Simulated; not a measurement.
# CaZrGe: one candidate of a structure search, part 2 of 2

Aim: relax a trial structure of CaZrGe and see where it ends.

DFT PBE, scalar-relativistic, plane waves, PAW. Earlier steps stand in the parts before.

**4. Spin check on a coarse mesh**

The input, input.yaml:

```yaml
crystal:
  lattice:
    - [4.5587946965, 0.0, 0.0]
    - [0.0, 4.5587946965, 0.0]
    - [0.0, 0.0, 5.1519561924]
  atoms:
    - { symbol: Ca, position: [0.5, 0.5, 0.0] }
    - { symbol: Zr, position: [0.0, 0.0, 0.0], spin: 1.0 }
    - { symbol: Ge, position: [0.0, 0.0, 0.5] }
basis:
  ecutwfc: 420
kpoints:
  mp_grid: { grid: [4, 4, 4] }
hamiltonian:
  xc: pbe
scf:
  occupations: { method: gaussian, width: 0.1 }
  lower_state_search: "off"
output:
  forces: true
  stress: true
  eigenvalues: true
  populations: true
magnetization:
  spin_polarized: true
```

The run is started by

```console
$ dft run input.yaml --threads 1 --pin off --max-ram 2048MiB --backend cpu --events-out ev --progress --plain --runs-dir out
```

What it wrote (excerpt; [...] marks lines left out):

```text
[...]
SCF converged after 19 iterations
Magnetization: 0.5136 μB (18.2568 up, 17.7432 down)
Absolute magnetization: 0.5293 μB (∫|ρ↑−ρ↓|, with the PAW one-centre terms)
Spin contamination: 0.0047 ħ² per cell (⟨S²⟩ above its minimum at these occupations)
Per-site moments (μB) at R_I (Å): [(0.05254450565665097, 1.3297162906221227), (0.1514177560455628, 1.0625909646825002), (0.022288235379988378, 1.0625909646825002)]
Free energy (F): -10293.160885 eV
[...]
E sigma→0 (E₀):  -10293.148293 eV
Entropy (-TS):   -0.025185 eV (-8.395 meV/atom)
Fermi energy:    5.673257 eV
[...]
--- Forces (eV/Å), atoms counted from 1 ---
  atom   1  Ca     0.00000000     0.00000000     0.00000000
  atom   2  Zr    -0.00000000     0.00000000     0.00000000
  atom   3  Ge     0.00000000     0.00000000     0.00000000
[...]
--- Stress (GPa, compression-positive) ---
       -0.152630       0.000000       0.000000
        0.000000      -0.152630       0.000000
        0.000000       0.000000       0.282029
  P = ⅓ Tr σ = -0.0077 GPa (-0.077 kbar)
--- Band table (eV; the first three rows and the last of 36) ---
  k-point 0 ↑: bands = ["-43.2474", "-35.8288", "-21.4158", "-21.4158", "-21.2066", "-18.1544", "-18.1529", "-18.1195", "-18.1027", "-18.1027", "-16.8315", "-16.8271", "-16.8271", "-2.3522", "3.3361", "4.6442", "5.6038", "5.6591", "6.5313", "6.5313", "6.5925", "6.5925", "7.8470"]
[...]
--- Löwdin populations: 3 sites ---
  site symbol       q [e]    m [muB]
     0     Ca      8.7688     0.0204
     1     Zr     12.2111     0.3847
     2     Ge     14.5958     0.0422
  spilling = 0.011785 (of n_electrons = 36.000000)
```

Run time: 12 s. Hardware: 1 thread of Arm Neoverse V1, shared host; peak memory 0.4 GiB.

Site by site:

```tsv
atom	moment in the atom's sphere (μB)	Löwdin electrons
Ca1	0.05	8.77
Zr2	0.15	12.21
Ge3	0.02	14.60
```

The Löwdin counts miss 0.42 of the 36 electrons, which the atomic orbitals do not span, so they are no charges.

The same cell is solved with trial moments on Zr. The largest site moment that stays is 0.15 μB and the cell's total 0.51 μB. The workflow keeps spin only above 0.25 μB on a site, so the next run goes without spin, although a moment survived, so a magnetic state may lie a little lower.

**5. Relaxation on the finer mesh**

The end of the coarse run is made exact in the group found at a tolerance of 0.06 Å and reduced to its primitive cell.

The input, input.yaml:

```yaml
crystal:
  lattice:
    - [4.5587946965, 0.0, 0.0]
    - [0.0, 4.5587946965, 0.0]
    - [0.0, 0.0, 5.1519561924]
  atoms:
    - { symbol: Ca, position: [0.5, 0.5, 0.0] }
    - { symbol: Zr, position: [0.0, 0.0, 0.0] }
    - { symbol: Ge, position: [0.0, 0.0, 0.5] }
basis:
  ecutwfc: 420
kpoints:
  mp_grid: { grid: [10, 10, 10] }
hamiltonian:
  xc: pbe
scf:
  occupations: { method: gaussian, width: 0.1 }
output:
  forces: true
  stress: true
  eigenvalues: true
  write_density: true
  write_potential: true
  elf: true
  volumetric_format: npy
relax:
  adjacent_minimum: "off"
  f_tol: 0.01
  max_steps: 80
  cell: { stress_tol: 0.05 }
```

The run is started by

```console
$ dft run input.yaml --threads 1 --pin off --max-ram 2048MiB --backend cpu --events-out ev --progress --plain --runs-dir out
```

What it wrote:

```text
Warning: RAYON_NUM_THREADS=1 ignored (pool sized by the plan → 1); use --threads N
[... 10 set-up lines as earlier in the session ...]
Crystal: 3 atoms, lattice volume = 107.071 Å³
Basis set: ecut = 420 eV, 2105 PW (Γ), exchange–correlation on 64×64×72 points (8 copies of the dense FFT grid, shifted against one another)
Bands: 22, of which v1, the nominal top of the filled ones, is band 18 counted from 1 (17 counted from 0)
[... 1 set-up line as earlier in the session ...]
Space group: P4/mmm (ITA 123), of the structure as read, at distance tolerance 4.7e-5 Å
k-points: 126 of 1000
[... 10 set-up lines as earlier in the session ...]
SCF iter   1: F=—  HF=-10293.160300 eV  |F-HF|=—  |Δ(HF+E_count)|=         —  Δρ=3.55e-3  dr2=1.72e-2  ethr=1.77e-3  ⟨swp⟩=7.3  Hψ=15182  notcnv=0
preconditioner: auto → LDOS  [metal: Δε(μ)=0.018 eV  Ē_g=3.513 eV  σ=0.100 eV  W_gap=0.10  n_scr=18 (ndim 8)  ℏωp=11.3 eV  f_vac=0.049  D(μ)=4.18/eV (n_scr^D=28)  β→1.0]
SCF iter   2: F=—  HF=-10293.161706 eV  |F-HF|=—  |Δ(HF+E_count)|=   1.41e-3  Δρ=1.43e-3  dr2=1.86e-3  ethr=4.79e-5  ⟨swp⟩=2.0  Hψ=5871  notcnv=0
SCF iter   3: F=—  HF=-10293.161665 eV  |F-HF|=—  |Δ(HF+E_count)|=   4.14e-5  Δρ=4.72e-4  dr2=2.20e-4  ethr=5.18e-6  ⟨swp⟩=2.0  Hψ=5032  notcnv=0
SCF iter   4: F=—  HF=-10293.161700 eV  |F-HF|=—  |Δ(HF+E_count)|=   3.57e-5  Δρ=1.91e-4  dr2=4.63e-5  ethr=6.12e-7  ⟨swp⟩=2.0  Hψ=4530  notcnv=0
SCF iter   5: F=—  HF=-10293.161722 eV  |F-HF|=—  |Δ(HF+E_count)|=   2.17e-5  Δρ=6.84e-5  dr2=3.75e-6  ethr=1.29e-7  ⟨swp⟩=2.0  Hψ=4403  notcnv=0
SCF iter   6: F=—  HF=-10293.161723 eV  |F-HF|=—  |Δ(HF+E_count)|=   1.17e-6  Δρ=1.66e-5  dr2=2.19e-7  ethr=1.04e-8  ⟨swp⟩=2.0  Hψ=4423  notcnv=0
SCF iter   7: F=-10293.161724 eV  HF=-10293.161724 eV  |F-HF|=8.75e-9  |Δ(HF+E_count)|=   3.62e-7  Δρ=3.90e-6  dr2=1.88e-8  ethr=2.78e-10  ⟨swp⟩=9.4  Hψ=18173  notcnv=0
SCF 1 converged in 7 iterations: F = -10293.161724 eV  dr2 = 1.88e-8
relax step   1: F+E_penalty+E_count = -10293.16172360 eV  Δ(F+E_penalty+E_count) = +0.000e0 eV  max|allowed force component| = 3.417e-29 eV/Å  Δτ_max = 0.0000 Å  P = +0.129 GPa  Ω = 107.071 Å³  (7 SCF iters, dr2 threshold 1.00e-7 eV, accepted)
Crystal: 3 atoms, lattice volume = 106.927 Å³
Basis set: ecut = 420 eV, 2129 PW (Γ), exchange–correlation on 64×64×72 points (8 copies of the dense FFT grid, shifted against one another)
[... 2 set-up lines as earlier in the session ...]
iter 1 solved again at ethr=5.19e-5 eV; its pass at ethr=3.10e-3 eV (dr2=1.87e-2 eV) is discarded
SCF iter   1: F=—  HF=-10293.179062 eV  |F-HF|=—  |Δ(HF+E_count)|=         —  Δρ=2.27e-3  dr2=1.89e-2  ethr=5.19e-5  ⟨swp⟩=1.0  Hψ=15908  notcnv=0
preconditioner: auto → LDOS  [metal: Δε(μ)=0.002 eV  Ē_g=3.453 eV  σ=0.100 eV  W_gap=0.01  n_scr=18 (ndim 8)  ℏωp=11.4 eV  f_vac=0.042  D(μ)=4.89/eV (n_scr^D=40)  β→1.0]
SCF iter   2: F=—  HF=-10293.175931 eV  |F-HF|=—  |Δ(HF+E_count)|=   3.13e-3  Δρ=9.67e-4  dr2=6.86e-4  ethr=5.19e-5  ⟨swp⟩=2.0  Hψ=3181  notcnv=0
SCF iter   3: F=—  HF=-10293.175915 eV  |F-HF|=—  |Δ(HF+E_count)|=   1.65e-5  Δρ=3.68e-4  dr2=2.83e-4  ethr=1.91e-6  ⟨swp⟩=2.0  Hψ=5045  notcnv=0
SCF iter   4: F=—  HF=-10293.175888 eV  |F-HF|=—  |Δ(HF+E_count)|=   2.67e-5  Δρ=1.07e-4  dr2=2.79e-5  ethr=7.87e-7  ⟨swp⟩=2.0  Hψ=3296  notcnv=0
SCF iter   5: F=—  HF=-10293.175886 eV  |F-HF|=—  |Δ(HF+E_count)|=   1.61e-6  Δρ=5.51e-5  dr2=6.20e-6  ethr=7.75e-8  ⟨swp⟩=2.0  Hψ=4447  notcnv=0
SCF iter   6: F=—  HF=-10293.175885 eV  |F-HF|=—  |Δ(HF+E_count)|=   1.56e-6  Δρ=2.40e-5  dr2=1.04e-6  ethr=1.72e-8  ⟨swp⟩=2.0  Hψ=4371  notcnv=0
SCF iter   7: F=-10293.175885 eV  HF=-10293.175885 eV  |F-HF|=2.78e-8  |Δ(HF+E_count)|=   1.99e-7  Δρ=8.10e-6  dr2=8.90e-8  ethr=8.33e-10  ⟨swp⟩=9.4  Hψ=19647  notcnv=0
SCF 2 converged in 7 iterations: F = -10293.175885 eV  dr2 = 8.90e-8
relax step   2: F+E_penalty+E_count = -10293.17588454 eV  Δ(F+E_penalty+E_count) = -1.416e-2 eV  max|allowed force component| = 3.394e-29 eV/Å  Δτ_max = 0.0000 Å  P = -0.342 GPa  Ω = 106.927 Å³  energy of the carried Pulay correction = +6.146e-6 eV  (7 SCF iters, dr2 threshold 3.00e-7 eV, accepted)
Crystal: 3 atoms, lattice volume = 104.497 Å³
Basis set: ecut = 420 eV, 2073 PW (Γ), exchange–correlation on 64×64×72 points (8 copies of the dense FFT grid, shifted against one another)
iter 1 solved again at ethr=9.31e-5 eV; its pass at ethr=3.10e-3 eV (dr2=3.35e-2 eV) is discarded
SCF iter   1: F=—  HF=-10293.184492 eV  |F-HF|=—  |Δ(HF+E_count)|=         —  Δρ=2.63e-3  dr2=3.37e-2  ethr=9.31e-5  ⟨swp⟩=1.0  Hψ=16194  notcnv=0
preconditioner: auto → LDOS  [metal: Δε(μ)=0.003 eV  Ē_g=3.482 eV  σ=0.100 eV  W_gap=0.02  n_scr=18 (ndim 8)  ℏωp=11.5 eV  f_vac=0.036  D(μ)=5.11/eV (n_scr^D=40)  β→1.0]
SCF iter   2: F=—  HF=-10293.178981 eV  |F-HF|=—  |Δ(HF+E_count)|=   5.51e-3  Δρ=9.20e-4  dr2=5.43e-4  ethr=9.31e-5  ⟨swp⟩=2.0  Hψ=3208  notcnv=0
SCF iter   3: F=—  HF=-10293.179188 eV  |F-HF|=—  |Δ(HF+E_count)|=   2.07e-4  Δρ=4.64e-4  dr2=4.25e-4  ethr=1.51e-6  ⟨swp⟩=2.0  Hψ=5046  notcnv=0
SCF iter   4: F=—  HF=-10293.179059 eV  |F-HF|=—  |Δ(HF+E_count)|=   1.29e-4  Δρ=1.41e-4  dr2=1.62e-5  ethr=1.18e-6  ⟨swp⟩=2.0  Hψ=4358  notcnv=0
SCF iter   5: F=—  HF=-10293.179076 eV  |F-HF|=—  |Δ(HF+E_count)|=   1.74e-5  Δρ=3.71e-5  dr2=1.88e-6  ethr=4.50e-8  ⟨swp⟩=2.0  Hψ=4392  notcnv=0
SCF iter   6: F=-10293.179077 eV  HF=-10293.179077 eV  |F-HF|=1.17e-7  |Δ(HF+E_count)|=   7.73e-7  Δρ=1.09e-5  dr2=2.71e-7  ethr=8.33e-10  ⟨swp⟩=9.8  Hψ=20035  notcnv=0
SCF 3 converged in 6 iterations: F = -10293.179077 eV  dr2 = 2.71e-7
relax step   3: F+E_penalty+E_count = -10293.17907711 eV  Δ(F+E_penalty+E_count) = -3.193e-3 eV  max|allowed force component| = 1.315e-31 eV/Å  Δτ_max = 0.0000 Å  P = +0.090 GPa  Ω = 104.497 Å³  energy of the carried Pulay correction = +1.724e-4 eV  (6 SCF iters, dr2 threshold 3.00e-7 eV, accepted)
Crystal: 3 atoms, lattice volume = 104.876 Å³
Basis set: ecut = 420 eV, 2089 PW (Γ), exchange–correlation on 64×64×72 points (8 copies of the dense FFT grid, shifted against one another)
iter 1 solved again at ethr=1.62e-6 eV; its pass at ethr=3.10e-3 eV (dr2=5.84e-4 eV) is discarded
SCF iter   1: F=—  HF=-10293.179220 eV  |F-HF|=—  |Δ(HF+E_count)|=         —  Δρ=3.41e-4  dr2=5.82e-4  ethr=1.62e-6  ⟨swp⟩=2.3  Hψ=14510  notcnv=0
preconditioner: auto → LDOS  [metal: Δε(μ)=0.005 eV  Ē_g=3.511 eV  σ=0.100 eV  W_gap=0.03  n_scr=18 (ndim 8)  ℏωp=11.5 eV  f_vac=0.038  D(μ)=4.80/eV (n_scr^D=40)  β→1.0]
SCF iter   2: F=—  HF=-10293.179125 eV  |F-HF|=—  |Δ(HF+E_count)|=   9.51e-5  Δρ=1.13e-4  dr2=8.35e-6  ethr=1.62e-6  ⟨swp⟩=2.0  Hψ=3327  notcnv=0
SCF iter   3: F=—  HF=-10293.179157 eV  |F-HF|=—  |Δ(HF+E_count)|=   3.20e-5  Δρ=6.58e-5  dr2=8.05e-6  ethr=2.32e-8  ⟨swp⟩=2.0  Hψ=4744  notcnv=0
SCF iter   4: F=—  HF=-10293.179154 eV  |F-HF|=—  |Δ(HF+E_count)|=   2.96e-6  Δρ=2.11e-5  dr2=3.72e-7  ethr=2.24e-8  ⟨swp⟩=2.0  Hψ=4359  notcnv=0
SCF iter   5: F=-10293.179154 eV  HF=-10293.179154 eV  |F-HF|=2.20e-9  |Δ(HF+E_count)|=   3.12e-7  Δρ=3.87e-6  dr2=2.24e-8  ethr=7.76e-11  ⟨swp⟩=6.1  Hψ=17625  notcnv=0
SCF 4 converged in 5 iterations: F = -10293.179154 eV  dr2 = 2.24e-8
relax step   4: F+E_penalty+E_count = -10293.17915353 eV  Δ(F+E_penalty+E_count) = -7.643e-5 eV  max|allowed force component| = 8.562e-30 eV/Å  Δτ_max = 0.0000 Å  P = -0.001 GPa  Ω = 104.876 Å³  energy of the carried Pulay correction = +1.460e-4 eV  (5 SCF iters, dr2 threshold 2.80e-8 eV, accepted)
Basis set: ecut = 420 eV, 2089 PW (Γ), exchange–correlation on 60×60×72 points (8 copies of the dense FFT grid, shifted against one another)
Initial wavefunctions: pseudopotential atomic-orbital guess (no wavefunctions were taken with the density)
iter 1 solved again at ethr=3.90e-7 eV; its pass at ethr=3.10e-3 eV (dr2=1.40e-4 eV) is discarded
SCF iter   1: F=—  HF=-10293.177374 eV  |F-HF|=—  |Δ(HF+E_count)|=         —  Δρ=2.42e-4  dr2=2.46e-6  ethr=3.90e-7  ⟨swp⟩=2.7  Hψ=21636  notcnv=0
preconditioner: auto → LDOS  [metal: Δε(μ)=0.004 eV  Ē_g=3.504 eV  σ=0.100 eV  W_gap=0.02  n_scr=18 (ndim 8)  ℏωp=11.5 eV  f_vac=0.037  D(μ)=4.84/eV (n_scr^D=40)  β→1.0]
SCF iter   2: F=—  HF=-10293.179026 eV  |F-HF|=—  |Δ(HF+E_count)|=   1.65e-3  Δρ=1.54e-5  dr2=8.37e-7  ethr=6.83e-9  ⟨swp⟩=2.7  Hψ=5089  notcnv=0
SCF iter   3: F=—  HF=-10293.179025 eV  |F-HF|=—  |Δ(HF+E_count)|=   1.04e-6  Δρ=1.02e-5  dr2=1.73e-7  ethr=2.32e-9  ⟨swp⟩=2.0  Hψ=4394  notcnv=0
SCF iter   4: F=—  HF=-10293.179026 eV  |F-HF|=—  |Δ(HF+E_count)|=   1.36e-6  Δρ=5.78e-6  dr2=4.51e-8  ethr=4.81e-10  ⟨swp⟩=2.0  Hψ=4396  notcnv=0
SCF iter   5: F=—  HF=-10293.179026 eV  |F-HF|=—  |Δ(HF+E_count)|=   1.96e-8  Δρ=9.72e-7  dr2=1.80e-9  ethr=1.25e-10  ⟨swp⟩=2.0  Hψ=4427  notcnv=0
SCF iter   6: F=—  HF=-10293.179026 eV  |F-HF|=—  |Δ(HF+E_count)|=   4.21e-9  Δρ=4.26e-7  dr2=4.01e-10  ethr=5.00e-12  ⟨swp⟩=2.0  Hψ=3383  notcnv=0
SCF iter   7: F=—  HF=-10293.179026 eV  |F-HF|=—  |Δ(HF+E_count)|=  6.55e-11  Δρ=1.83e-7  dr2=6.99e-11  ethr=1.11e-12  ⟨swp⟩=2.6  Hψ=4736  notcnv=0
SCF iter   8: F=-10293.179026 eV  HF=-10293.179026 eV  |F-HF|=1.82e-12  |Δ(HF+E_count)|=  7.28e-12  Δρ=5.10e-8  dr2=4.34e-12  ethr=1.00e-12  ⟨swp⟩=5.4  Hψ=11029  notcnv=0
SCF 5 converged in 8 iterations: F = -10293.179026 eV  dr2 = 4.34e-12
relax step   5: F+E_penalty+E_count = -10293.17902639 eV  Δ(F+E_penalty+E_count) = +1.271e-4 eV  max|allowed force component| = 1.269e-29 eV/Å  Δτ_max = 0.0000 Å  P = -0.000 GPa  Ω = 104.876 Å³  stress off target by 3.82e-3 GPa  SCF on the basis re-selected at this cell (its energy is not comparable with the rows above)  (8 SCF iters)
basis re-selected at this cell: Δ(F+E_penalty+E_count) = +1.271e-4 eV, ΔP = +0.000 GPa vs the last step (what re-selecting the basis moved, of the pressure what is left beyond the Pulay correction that the steps carried, after the strain that the cell walked since its last selection, with what the two solves' SCF thresholds leave and, on support functions, any second-order correction that the steps lacked; it is no measure of the basis error at this ecutwfc). The dense FFT grid was sized anew with the basis: this SCF ran on 30×30×36 points, the steps before it on 32×32×36, so part of this shift can come from that change (see relax.cell in the input reference). This SCF's stress stands 3.82e-3 GPa from its target on what of the cell is left free (relax.cell.stress_tol is 5.00e-2 GPa) and its largest allowed force component is 1.27e-29 eV/Å (relax.f_tol is 1.00e-2 eV/Å): within both
SCF converged after 8 iterations
Free energy (F): -10293.179026 eV
Harris-Foulkes:  -10293.179026 eV  (|F-HF|=1.82e-12)
Internal energy: -10293.154822 eV  (E = F + TS)
E sigma→0 (E₀):  -10293.166924 eV
Entropy (-TS):   -0.024204 eV (-8.068 meV/atom)
Fermi energy:    5.818071 eV
--- Per-component energies (eV) ---
  E_band       = -528.186402
  E_kinetic    = 718.015163
  E_local      = -4616.776716  (includes V_loc(G=0)·N_el)
  E_nonlocal   = 561.455938
  E_hartree    = 1842.146871
  E_xc         = -370.909529
  E_vxc        = -421.812712  (∫ρ·V_xc dr)
  E_paw        = -5829.826348  (= ΣΔE_a)
  E_vpaw       = -453.362116  (= ΣTr[D̂ρ^β])
  E_aug_tail   = 0.000332  (compensation charges beyond the density's cutoff)
  E_ewald      = -2597.260534
  E_smearing   = -0.024204  (= −TS)
  E_closure    = 0.000000  (closes the sum)
  Σ components = -10293.179026   (vs F -10293.179026, Δ=0.00e0)
--- Forces (eV/Å), atoms counted from 1 ---
  atom   1  Ca     0.00000000     0.00000000     0.00000000
  atom   2  Zr     0.00000000    -0.00000000     0.00000000
  atom   3  Ge    -0.00000000    -0.00000000     0.00000000
  max |Σ_I F_I| component: 1.87e-29 eV/Å
--- Stress (GPa, compression-positive) ---
        0.001209       0.000000       0.000000
        0.000000       0.001209       0.000000
        0.000000       0.000000      -0.003821
  P = ⅓ Tr σ = -0.0005 GPa (-0.005 kbar)
--- Band table (eV; the first three rows and the last of 126) ---
  k-point 0: bands = ["-43.1034", "-35.5287", "-21.2586", "-21.2586", "-21.0288", "-18.0060", "-18.0046", "-17.9102", "-17.9102", "-17.9100", "-16.5392", "-16.5392", "-16.5292", "-2.1093", "3.5557", "4.7747", "5.6732", "5.8078", "6.7522", "6.7522", "6.9382", "6.9382"]
  k-point 1: bands = ["-43.1033", "-35.5287", "-21.2588", "-21.2588", "-21.0338", "-18.0060", "-18.0046", "-17.9098", "-17.9098", "-17.9039", "-16.5392", "-16.5392", "-16.5294", "-2.0513", "3.5129", "4.7824", "5.4184", "5.8096", "6.3027", "6.3027", "7.4832", "7.4832"]
  k-point 2: bands = ["-43.1032", "-35.5287", "-21.2592", "-21.2592", "-21.0468", "-18.0060", "-18.0046", "-17.9089", "-17.9089", "-17.8883", "-16.5391", "-16.5391", "-16.5299", "-1.8878", "3.3373", "4.8030", "4.9452", "5.8142", "5.8785", "5.8785", "8.1890", "8.1890"]
  k-point 125: bands = ["-43.1018", "-35.5279", "-21.2788", "-21.2788", "-21.0770", "-18.0066", "-18.0028", "-17.9067", "-17.9067", "-17.8470", "-16.5474", "-16.5474", "-16.5291", "-0.7965", "3.6337", "4.0424", "4.0424", "5.3744", "6.1418", "7.2855", "7.2855", "7.8490"]
--- Relaxed structure (4 steps of the walk, 4 accepted, 1 SCFs on fresh bases) ---
  F+E_penalty+E_count = -10293.17902639 eV   max|allowed force component| = 1.269e-29 eV/Å   (the final SCF, on the basis selected at the relaxed cell)
  cell:  # Å, volume = 104.8763 Å³
    - [4.4758726311860375, -3.6979676327094343e-34, 0.0]
    - [-3.6979676327094343e-34, 4.4758726311860375, 0.0]
    - [0.0, 0.0, 5.2350631330009145]
  atoms:
    - { symbol: Ca, position: [0.5, 0.5, 0.0] }
    - { symbol: Zr, position: [2.20033710548932e-37, 1.540235973842521e-36, 0.0] }
    - { symbol: Ge, position: [-1.298198892238696e-35, -1.1001685527446579e-36, 0.5] }
```

Run time: 95 s. Hardware: 1 thread of Arm Neoverse V1, shared host; peak memory 0.56 GiB.

Step by step:

| step | E - E(step 1) (eV/cell) | largest force component (eV/Å) | pressure (GPa) | volume (Å³) |
| --- | --- | --- | --- | --- |
| 1 | 0.0000 | 0.0000 | 0.13 | 107.07 |
| 2 | -0.0142 | 0.0000 | -0.34 | 106.93 |
| 3 | -0.0174 | 0.0000 | 0.09 | 104.50 |
| 4 | -0.0174 | 0.0000 | 0.00 | 104.88 |
| 5 | -0.0173 | 0.0000 | 0.00 | 104.88 |

Step 1 is the start. Step 5 repeats the geometry before it on a plane-wave basis chosen anew for that cell, so its energy need not be comparable with the rows above.

|  | before | after | change |
| --- | --- | --- | --- |
| a (Å) | 4.559 | 4.476 | -1.8 % |
| b (Å) | 4.559 | 4.476 | -1.8 % |
| c (Å) | 5.152 | 5.235 | +1.6 % |
| volume (Å³/atom) | 35.69 | 34.96 | -2.0 % |
| shortest distance (Å) | 2.576 | 2.618 | +1.6 % |
| space group (0.01 Å) | P4/mmm | P4/mmm | same |

The run keeps the 16 symmetry operations of the start, so it could not have lowered the symmetry.

Density in a lattice plane of the grid's cell (edges 4.48 and 5.24 Å, at 0.000 of the third edge), which holds Zr and Ge.

Ten even steps from ' ' (0.03 e/Å³) to '@' (50.56 e/Å³):
```
                                        
                                        
                                        
                                        
                                        
                                        
                                        
                                        
++--                                  --
@@++..                              ..++
++--                                  --
                                        
                                        
                                        
                                        
                                        
                                        
                                        
                                        
                                        
```
Columns run along the first of these edges and rows up along the second, over one cell in 20 and 20 even steps from the bottom left corner. Atoms in the plane (fractional): Zr at (0.00, 0.00), Ge at (1.00, 0.50).

ELF in the same plane.

Values, 12 rows by 10 columns:
```
0.68 0.78 0.41 0.21 0.57 0.72 0.57 0.21 0.41 0.78
0.59 0.40 0.15 0.22 0.45 0.55 0.45 0.22 0.15 0.40
0.45 0.43 0.42 0.37 0.34 0.34 0.34 0.37 0.42 0.43
0.57 0.57 0.65 0.51 0.26 0.18 0.26 0.51 0.65 0.57
0.13 0.28 0.45 0.50 0.22 0.10 0.22 0.50 0.45 0.28
0.23 0.10 0.38 0.46 0.19 0.08 0.19 0.46 0.38 0.10
0.13 0.28 0.45 0.50 0.22 0.10 0.22 0.50 0.45 0.28
0.57 0.57 0.65 0.51 0.26 0.18 0.26 0.51 0.65 0.57
0.45 0.43 0.42 0.37 0.34 0.34 0.34 0.37 0.42 0.43
0.59 0.40 0.15 0.22 0.45 0.55 0.45 0.22 0.15 0.40
0.68 0.78 0.41 0.21 0.57 0.72 0.57 0.21 0.41 0.78
0.00 0.69 0.62 0.25 0.61 0.77 0.61 0.25 0.62 0.69
```
Columns run along the first of these edges and rows up along the second, over one cell in 10 and 12 even steps from the bottom left corner. Atoms in the plane (fractional): Zr at (0.00, 0.00), Ge at (1.00, 0.50).

Both are smooth fields of the valence electrons: close to the nuclei they are not physical.

Outside the cores ELF peaks at 0.77 between the atoms, 2.1 Å from Zr; 0.67 beside Ge, off the lines to its neighbours, 1.3 Å from Ge.

**6. Results**

This closing draws on all 2 parts. Changes of volume or cell count from the first structure of part 1.

| quantity | value |
| --- | --- |
| symmetry at the end (tolerance 0.05 Å) | space group P4/mmm (No. 123) |
| conventional cell | a = 4.476 Å, b = 4.476 Å, c = 5.235 Å, α = 90.00°, β = 90.00°, γ = 90.00° |
| volume | 34.96 Å³/atom |
| energy over the elements | +0.84 eV/atom |
| gap on the mesh | none (metal) |

In words: The space group P4/mmm (No. 123) is kept, and the volume per atom grows by 48.8 % from the first guess. With a positive formation energy it can't be a ground state. No finished test with a distortion of lower symmetry is shown, so the end may be a saddle point. Other magnetic orders were not searched.
